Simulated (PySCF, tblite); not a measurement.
# C4H12B3N: geometry, infrared bands and NMR shifts

What infrared bands and NMR shifts should C4H12B3N (`BN(BC)BC(=C)C`) show?

Computed with tblite 0.8.0 and PySCF 2.14.0, with density-fitted response routines of our own, on a single molecule in the gas phase. Atoms count from 0, in the outputs and in this text.

## Step 1: The starting structure

20 atoms, charge 0, multiplicity 1; geometry from: force field or distance geometry start.

Bonds of the start (Å): B0–N1 1.54, N1–B2 1.53, B2–C3 1.60, N1–B4 1.52, B4–C5 1.58, C5–C6 1.34, C5–C7 1.51, B0–H8 1.19, B0–H9 1.18, B2–H10 1.18, C3–H11 1.10, C3–H12 1.12, C3–H13 1.10, B4–H14 1.18, C6–H15 1.08, C6–H16 1.08, C7–H17 1.12, C7–H18 1.11, C7–H19 1.11.

## Step 2: Optimising the geometry with GFN2-xTB

What the job is given:

```
{"job": {"kind": "relax", "xc": "GFN2-xTB", "basis": "xTB"}, "charge": 0, "multiplicity": 1}
B      0.821400    -1.208200     2.323800
N      0.599300    -0.313800     1.090200
B      1.938000    -0.184200     0.356800
C      2.338300     1.229400    -0.274300
B     -0.401900    -1.000500     0.179900
C     -1.572800    -0.165600    -0.485400
C     -2.354300    -0.731600    -1.409400
C     -1.730300     1.293900    -0.129400
H      0.070300    -1.103800     3.234900
H      1.357000    -2.251100     2.221200
H      2.563200    -1.141000     0.070700
H      3.283500     1.113700    -0.830500
H      2.472300     1.961300     0.560900
H      1.544000     1.572800    -0.952600
H     -0.228800    -2.110900    -0.171200
H     -3.144000    -0.165400    -1.881500
H     -2.227600    -1.772300    -1.688200
H     -2.787600     1.612900    -0.289500
H     -1.482300     1.470700     0.938500
H     -1.062900     1.904600    -0.766600
```

Launch:

```console
> OMP_NUM_THREADS=1 python probes_run.py task.json out
```

This one command runs all jobs of the session in turn.

The log of the run:

```text
step      E/eV     max force
  0    -578.64262    2.289
  1    -578.87622    1.392
  2    -579.04934    1.211
  3    -579.09580    0.717
  4    -579.15050    0.605
  5    -579.17416    0.529
  6    -579.22467    0.589
  7    -579.26028    0.636
  8    -579.31241    0.725
  9    -579.37738    0.693
 10    -579.47150    0.840
 11    -579.57797    0.776
 12    -579.68093    0.609
 13    -579.74818    0.582
 14    -579.79702    0.583
 15    -579.84538    0.526
 16    -579.89220    0.923
 17    -579.92913    0.486
 18    -579.95718    0.306
 19    -579.97715    0.353
 20    -579.99955    0.433
 21    -580.02739    0.397
 22    -580.05032    0.362
 23    -580.07123    0.349
 24    -580.09120    0.352
 25    -580.10984    0.304
 26    -580.12727    0.330
 27    -580.14402    0.262
 28    -580.15846    0.234
 29    -580.17048    0.238
 30    -580.18293    0.275
 31    -580.19803    0.387
 32    -580.21408    0.287
 33    -580.22504    0.558
 34    -580.24185    0.303
 35    -580.25622    0.257
 36    -580.28167    0.256
 37    -580.29355    0.289
 38    -580.30197    0.186
 39    -580.30876    0.173
 40    -580.31524    0.189
 41    -580.32122    0.261
 42    -580.32630    0.241
 43    -580.33111    0.176
 44    -580.33635    0.157
 45    -580.34272    0.176
 46    -580.34928    0.195
 47    -580.35535    0.188
 48    -580.36168    0.202
 49    -580.36894    0.192
 50    -580.37658    0.209
 51    -580.38403    0.198
 52    -580.39194    0.180
 53    -580.40133    0.242
 54    -580.41175    0.277
 55    -580.42503    0.319
 56    -580.44019    0.345
 57    -580.46393    0.335
 58    -580.47635    0.354
 59    -580.50102    0.438
 60    -580.50568    0.724
 61    -580.53108    0.237
 62    -580.53905    0.174
 63    -580.55551    0.232
 64    -580.56577    0.270
 65    -580.58120    0.217
 66    -580.59013    0.182
 67    -580.59609    0.184
 68    -580.60145    0.191
 69    -580.60741    0.208
 70    -580.61381    0.155
 71    -580.61658    0.142
 72    -580.61897    0.105
 73    -580.62129    0.096
 74    -580.62296    0.078
 75    -580.62414    0.079
 76    -580.62516    0.069
 77    -580.62621    0.066
 78    -580.62739    0.062
 79    -580.62839    0.068
 80    -580.62928    0.073
 81    -580.63004    0.070
 82    -580.63074    0.064
 83    -580.63144    0.058
 84    -580.63207    0.050
 85    -580.63249    0.034
 86    -580.63278    0.035
 87    -580.63307    0.032
 88    -580.63349    0.035
 89    -580.63401    0.049
 90    -580.63458    0.052
 91    -580.63511    0.037
 92    -580.63556    0.047
 93    -580.63592    0.051
 94    -580.63626    0.047
 95    -580.63659    0.037
 96    -580.63688    0.034
 97    -580.63714    0.030
 98    -580.63735    0.035
 99    -580.63753    0.033
100    -580.63773    0.033
101    -580.63799    0.036
102    -580.63832    0.038
103    -580.63866    0.050
104    -580.63894    0.039
105    -580.63916    0.032
106    -580.63936    0.030
107    -580.63960    0.033
108    -580.63979    0.032
109    -580.63993    0.025
110    -580.64008    0.030
111    -580.64030    0.045
112    -580.64066    0.049
113    -580.64109    0.035
114    -580.64143    0.044
115    -580.64169    0.044
116    -580.64196    0.046
117    -580.64225    0.063
118    -580.64256    0.032
119    -580.64282    0.046
120    -580.64301    0.042
121    -580.64323    0.041
122    -580.64357    0.048
123    -580.64397    0.048
124    -580.64434    0.048
125    -580.64471    0.054
126    -580.64510    0.060
127    -580.64539    0.072
128    -580.64578    0.054
129    -580.64613    0.043
130    -580.64692    0.046
131    -580.64729    0.046
132    -580.64779    0.046
133    -580.64808    0.040
134    -580.64839    0.042
135    -580.64871    0.043
136    -580.64891    0.050
137    -580.64918    0.040
138    -580.64931    0.037
139    -580.64951    0.029
140    -580.64961    0.025
141    -580.64979    0.023
142    -580.64990    0.027
143    -580.65003    0.030
144    -580.65017    0.025
145    -580.65030    0.025
146    -580.65040    0.026
147    -580.65052    0.028
148    -580.65067    0.028
149    -580.65084    0.030
150    -580.65107    0.040
151    -580.65136    0.050
152    -580.65185    0.060
153    -580.65255    0.077
154    -580.65325    0.093
155    -580.65378    0.045
156    -580.65429    0.054
157    -580.65491    0.103
158    -580.65567    0.060
159    -580.65660    0.069
160    -580.65773    0.043
161    -580.65815    0.068
162    -580.65832    0.053
163    -580.65877    0.041
164    -580.65895    0.031
165    -580.65916    0.036
166    -580.65928    0.043
167    -580.65943    0.032
168    -580.65963    0.021
169    -580.65976    0.018
170    -580.65983    0.015
171    -580.65988    0.010
172    -580.65991    0.010
```

Step by step: (not every step is listed)

| step | energy from step 0 (eV) | largest force (eV/Å) |
| --- | --- | --- |
| 0 | 0.0000 | 2.2893 |
| 1 | -0.2336 | 1.3920 |
| 2 | -0.4067 | 1.2105 |
| 3 | -0.4532 | 0.7168 |
| 4 | -0.5079 | 0.6046 |
| 5 | -0.5315 | 0.5292 |
| 6 | -0.5820 | 0.5890 |
| 7 | -0.6177 | 0.6365 |
| 8 | -0.6698 | 0.7250 |
| 23 | -1.4286 | 0.3485 |
| 38 | -1.6594 | 0.1863 |
| 53 | -1.7587 | 0.2424 |
| 68 | -1.9588 | 0.1908 |
| 83 | -1.9888 | 0.0582 |
| 98 | -1.9947 | 0.0354 |
| 113 | -1.9985 | 0.0355 |
| 128 | -2.0032 | 0.0545 |
| 143 | -2.0074 | 0.0295 |
| 158 | -2.0131 | 0.0602 |
| 167 | -2.0168 | 0.0324 |
| 168 | -2.0170 | 0.0210 |
| 169 | -2.0171 | 0.0185 |
| 170 | -2.0172 | 0.0149 |
| 171 | -2.0173 | 0.0105 |
| 172 | -2.0173 | 0.0096 |

Distances of close pairs at the start and the end, largest changes first:

```csv
bond,before (Å),after (Å),change (Å)
B0–N1,1.540,1.419,-0.121
N1–B2,1.532,1.426,-0.106
N1–B4,1.517,1.454,-0.063
C3–H12,1.119,1.089,-0.029
C7–H17,1.116,1.089,-0.027
B4–C5,1.585,1.562,-0.023
C7–H18,1.110,1.090,-0.021
C7–H19,1.107,1.088,-0.018
```

The final coordinates are the input of the step that follows.

## Step 3: Harmonic vibrations with GFN2-xTB

What the job is given:

```
{"job": {"kind": "ir", "xc": "GFN2-xTB", "basis": "xTB"}, "charge": 0, "multiplicity": 1}
B      0.776562    -1.485291     2.165059
N      0.754720    -0.762120     0.944744
B      1.727764     0.241809     0.666064
C      1.939301     0.802008    -0.798560
B     -0.304905    -1.121668     0.015952
C     -1.367907    -0.069781    -0.433437
C     -2.249256    -0.357234    -1.395501
C     -1.423013     1.269899     0.249311
H      0.042250    -2.386760     2.320272
H      1.514175    -1.164194     3.014602
H      2.436753     0.603147     1.528789
H      2.883034     0.420066    -1.190381
H      2.033137     1.887167    -0.813745
H      1.159507     0.515002    -1.500876
H     -0.392525    -2.232288    -0.353018
H     -3.002053     0.346255    -1.721412
H     -2.245203    -1.308527    -1.901020
H     -2.186942     1.910592    -0.188017
H     -1.641999     1.133691     1.308311
H     -0.458550     1.768906     0.181309
```

The log of the run:

```text
mode    cm-1     km/mol
  1      28.5      1.31
  2      56.6      0.71
  3     108.9      1.18
  4     114.0      0.79
  5     134.4      0.23
  6     144.7      0.81
  7     195.8      1.76
  8     273.6      2.20
  9     305.8      3.00
 10     339.9      0.58
 11     363.7      7.91
 12     383.2      0.55
 13     435.1      0.87
 14     525.6      2.00
 15     637.5     10.40
 16     645.2     11.26
 17     750.2     83.69
 18     770.3      5.04
 19     815.0      4.44
 20     859.1    112.58
 21     867.4    182.80
 22     902.8     10.04
 23     920.2     22.72
 24     934.3      1.93
 25     969.8      0.80
 26    1013.5     23.52
 27    1027.9     21.97
 28    1038.6      3.49
 29    1091.9     35.09
 30    1117.6     10.69
 31    1198.2     66.86
 32    1257.5      3.98
 33    1283.7    381.08
 34    1316.5    644.83
 35    1388.4     26.11
 36    1396.2      1.44
 37    1417.8      6.16
 38    1475.5      4.51
 39    1485.3      4.28
 40    1496.1      1.87
 41    1500.0      0.85
 42    1649.7     28.78
 43    2599.1     84.73
 44    2605.7    142.07
 45    2612.1    176.44
 46    2645.9    218.41
 47    2992.2     32.91
 48    3003.8     25.41
 49    3015.9     34.65
 50    3020.1     37.63
 51    3028.8     31.14
 52    3034.6     15.85
 53    3066.0     43.31
 54    3112.6     37.83
```

The strongest bands and the atoms that carry them (share of the mass-weighted mode):

```csv
cm⁻¹,km/mol,atoms
859,112.6,"H8 36 %, H9 33 %, B0 26 %"
867,182.8,"B2 26 %, H11 21 %, H10 17 %, H12 14 %"
1284,381.1,"N1 29 %, B4 20 %, C5 13 %, B2 11 %"
1316,644.8,"N1 41 %, B2 26 %, B0 21 %"
2599,84.7,H14 82 %
2606,142.1,H10 79 %
2612,176.4,"H8 65 %, H10 11 %"
2646,218.4,"H9 77 %, H8 10 %"
```

## Step 4: Shielding tensors: PBE0/pcSseg-1

The job, as its differences from that of step 3:

```diff
@@ -1,2 +1,2 @@
-{"job": {"kind": "ir", "xc": "GFN2-xTB", "basis": "xTB"}, "charge": 0, "multiplicity": 1}
+{"job": {"kind": "nmr", "xc": "PBE0", "basis": "pcSseg-1"}, "charge": 0, "multiplicity": 1}
 B      0.776562    -1.485291     2.165059
```

With the program's defaults for keys left out, this is: GIAO PBE0/pcSseg-1 NMR shielding, non-relativistic, gas phase.

The log of the run:

```text
coarse grid: 16104 points
cycle   1  E = -288.4846758412  dE =  6.513e-01  |g| = 4.874e-01  |ddm| = 3.776e+00
cycle   2  E = -288.4694580239  dE =  1.522e-02  |g| = 5.642e-01  |ddm| = 8.487e-01
cycle   3  E = -288.5456532879  dE = -7.620e-02  |g| = 9.618e-02  |ddm| = 5.038e-01
cycle   4  E = -288.5474539951  dE = -1.801e-03  |g| = 3.816e-02  |ddm| = 9.367e-02
cycle   5  E = -288.5477993430  dE = -3.453e-04  |g| = 1.053e-02  |ddm| = 3.788e-02
cycle   6  E = -288.5478278888  dE = -2.855e-05  |g| = 3.607e-03  |ddm| = 1.110e-02
cycle   7  E = -288.5478308537  dE = -2.965e-06  |g| = 6.972e-04  |ddm| = 3.102e-03
final grid: 153912 points
cycle   8  E = -288.5897069411  dE = -6.018e-05  |g| = 9.329e-03  |ddm| = 3.577e-02
cycle   9  E = -288.5897000978  dE =  6.843e-06  |g| = 1.091e-02  |ddm| = 1.733e-02
cycle  10  E = -288.5897292049  dE = -2.911e-05  |g| = 1.480e-03  |ddm| = 9.234e-03
cycle  11  E = -288.5897296815  dE = -4.766e-07  |g| = 3.717e-04  |ddm| = 1.238e-03
cycle  12  E = -288.5897297143  dE = -3.282e-08  |g| = 1.192e-04  |ddm| = 4.054e-04
cycle  13  E = -288.5897297179  dE = -3.665e-09  |g| = 4.360e-05  |ddm| = 1.388e-04
cycle  14  E = -288.5897297184  dE = -4.469e-10  |g| = 9.209e-06  |ddm| = 3.816e-05
converged SCF energy = -288.5897297184

GIAO shielding tensors (ppm)
atom      isotropic    diamagn.    paramagn.     s11        s22        s33       span
  0 B       50.101     194.155    -144.053      0.625     28.338    121.341    120.716
  1 N       29.823     327.981    -298.158   -121.231    -16.599    227.299    348.530
  2 B       41.526     193.527    -152.001    -19.104     36.689    106.993    126.097
  3 C      175.063     255.423     -80.361    155.079    179.212    190.897     35.819
  4 B       39.594     194.672    -155.078     -2.042     20.141    100.684    102.726
  5 C       27.992     262.215    -234.223    -89.446     -6.231    179.653    269.099
  6 C       33.360     252.993    -219.634    -85.342     40.677    144.744    230.086
  7 C      160.923     249.430     -88.507    149.182    154.015    179.572     30.390
  8 H       26.101      29.797      -3.695     23.257     26.701     28.345      5.088
  9 H       25.869      29.824      -3.955     23.396     26.771     27.439      4.043
 10 H       25.520      31.053      -5.533     23.060     25.677     27.824      4.764
 11 H       31.122      29.687       1.434     27.347     28.591     37.427     10.080
 12 H       30.687      30.847      -0.160     27.199     29.138     35.724      8.525
 13 H       31.263      34.894      -3.631     26.769     30.981     36.038      9.269
 14 H       25.239      32.669      -7.430     23.538     25.388     26.791      3.253
 15 H       24.852      30.864      -6.012     20.893     24.980     28.684      7.791
 16 H       25.135      31.386      -6.251     21.411     24.995     28.999      7.588
 17 H       29.943      31.435      -1.492     26.393     28.672     34.764      8.371
 18 H       29.896      31.123      -1.227     26.217     28.640     34.830      8.613
 19 H       29.821      33.588      -3.768     24.849     29.939     34.673      9.824
```

It took 33 s on 1 thread of Arm Neoverse V2, shared host; peak memory 0.87 GiB.

Shifts follow as δ = σ(reference) − σ, with reference shieldings (ppm) from runs at the same level and on the same kind of geometry: 1H TMS 31.72, 13C TMS 186.9, 15N NH3 267.7, 11B BF3·OEt2 100.1. The references are single molecules in the gas phase, so shifts against H2O, NH3, PH3, H3PO4 or CFCl3 are not on the usual liquid scales and can be off by tens of ppm. Atoms listed in one row are averaged.

```csv
atoms,environment,σ (ppm),δ (ppm),δ scaled to CDCl3
C5,fully substituted alkene carbon,28.0,158.9,153.2
C6,terminal =CH2 carbon,33.4,153.6,148.0
C7,allylic methyl carbon,160.9,26.0,23.5
C3,methyl carbon bonded to B,175.1,11.9,9.7
H15,hydrogen on a terminal =CH2 carbon,24.85,6.86,6.58
H16,hydrogen on a terminal =CH2 carbon,25.14,6.58,6.31
H14,"hydrogen on a boron bonded to C, N",25.24,6.48,–
H10,"hydrogen on a boron bonded to C, N",25.52,6.20,–
"H8, H9",hydrogen on a boron bonded to N,25.98,5.73,–
"H17, H18, H19",hydrogen on an allylic methyl carbon,29.89,1.83,1.83
"H11, H12, H13",hydrogen on a methyl carbon bonded to B,31.02,0.69,0.76
B4,"boron bonded to C, N, H",39.6,60.5,–
B2,"boron bonded to C, N, H",41.5,58.5,–
B0,"boron bonded to N, 2 H",50.1,50.0,–
N1,nitrogen bonded to 3 B,29.8,237.9,–
```

The scaled column applies a straight-line fit of computed shieldings to shifts measured in CDCl3 (root-mean-square error 0.16 ppm for H, 1.9 ppm for C).

The run also stored atomic charges by several schemes (e):

```csv
atoms,Mulliken,IAO,Hirshfeld,ESP fit
B0,0.16,0.06,0.15,0.18
N1,-0.65,-0.37,-0.20,-0.13
B2,0.32,0.21,0.19,0.38
C3,-0.55,-0.58,-0.20,-0.58
B4,0.48,0.23,0.19,0.13
C5,-0.55,-0.11,-0.06,0.26
C6,-0.07,-0.25,-0.07,-0.52
C7,-0.18,-0.41,-0.12,-0.56
```

Mayer bond orders: B0–N1 1.19, N1–B2 1.11, B2–C3 1.04, N1–B4 0.94, B4–C5 0.96, C5–C6 1.93, C5–C7 1.05.

## Step 5: What came out

| quantity | value |
| --- | --- |
| strongest single infrared mode (GFN2-xTB) | 1316 cm⁻¹, 645 km/mol |
| zero-point energy (GFN2-xTB) | 99.2 kcal/mol |
| 13C shifts against TMS (PBE0/pcSseg-1) | 158.9, 153.6, 26.0, 11.9 ppm |
| 1H shifts against TMS (PBE0/pcSseg-1, means over atoms taken as alike) | 6.86, 6.58, 6.48, 6.20, 5.73, 1.83, 0.69 ppm |
| 11B shifts against BF3·OEt2 (PBE0/pcSseg-1) | 60.5, 58.5, 50.0 ppm |
| 15N shifts against NH3 (PBE0/pcSseg-1) | 237.9 ppm |

In words: Over 172 steps the energy fell by 2.017 eV; of the close pairs, B0–N1 changed most, 1.540 to 1.419 Å. All 54 modes are real, so the xTB geometry is a minimum. The strongest single mode, at 1316 cm⁻¹, is spread over several atoms, N1, B2, B0 among them. GFN2-xTB is a fitted tight-binding method: band positions and strengths are rough. Its intensities can rank the bands wrongly. C5 (fully substituted alkene carbon) lies farthest downfield among carbon, at 158.9 ppm; as expected for a trigonal carbon in a double bond. At PBE0/pcSseg-1: The widest tensor belongs to N1: span 349 ppm, with a paramagnetic part of -298 ppm.
